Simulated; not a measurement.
# LuScO3: the cost of one run

Program: an electronic-structure code. Level of theory: DFT PBE, scalar-relativistic, plane waves, PAW. These are calculated values, not measurements.

**1. The starting structure**

It takes space group Pm-3m (No. 221, cubic). Conventional cell: a = 3.487 Å, b = 3.487 Å, c = 3.487 Å, α = 90.00°, β = 90.00°, γ = 90.00°. Lu (site symmetry m-3m) is surrounded by 6 O at 1.74 Å. Sc (site symmetry m-3m) has 12 O at 2.47 Å in its first shell of neighbours. Around O (site symmetry 4/mmm) lie 2 Lu at 1.74 Å and 4 Sc at 2.47 Å.

Coordinates:

```cif
data_structure
_symmetry_space_group_name_H-M 'P 1'
_symmetry_Int_Tables_number 1
_cell_length_a 3.4874
_cell_length_b 3.4874
_cell_length_c 3.4874
_cell_angle_alpha 90.000
_cell_angle_beta 90.000
_cell_angle_gamma 90.000
_cell_volume 42.41
loop_
_atom_site_label
_atom_site_type_symbol
_atom_site_fract_x
_atom_site_fract_y
_atom_site_fract_z
_atom_site_occupancy
Lu1 Lu 0.50000 0.50000 0.50000 1
Sc1 Sc 0.00000 0.00000 0.00000 1
O1 O 0.00000 0.50000 0.50000 1
O2 O 0.50000 0.00000 0.50000 1
O3 O 0.50000 0.50000 0.00000 1
```

The cell is invented: random cell by space group and Wyckoff sites (Pm-3m, No. 221). Lengths come from tabulated atomic sizes and are only a guess.

**2. A first look at the guess**

File input.yaml:

```yaml
crystal:
  lattice:
    - [3.48742995, 0.0, 0.0]
    - [0.0, 3.48742995, 0.0]
    - [0.0, 0.0, 3.48742995]
  atoms:
    - { symbol: Lu, position: [0.5, 0.5, 0.5] }
    - { symbol: Sc, position: [0.0, 0.0, 0.0] }
    - { symbol: O, position: [0.0, 0.5, 0.5] }
    - { symbol: O, position: [0.5, 0.0, 0.5] }
    - { symbol: O, position: [0.5, 0.5, 0.0] }
basis:
  ecutwfc: 420
kpoints:
  mp_grid: { grid: [6, 6, 6] }
hamiltonian:
  xc: pbe
scf:
  occupations: { method: gaussian, width: 0.1 }
  lower_state_search: "off"
output:
  forces: true
  stress: true
  eigenvalues: true
```

The run is started by

```console
dft run input.yaml --threads 1 --pin off --max-ram 2560MiB --backend cpu --events-out ev --progress --plain --runs-dir out
```

Q: Estimate wall time and peak memory on 1 thread of Arm Neoverse V1, shared host.

About 3 s, with a peak of 0.33 GiB.
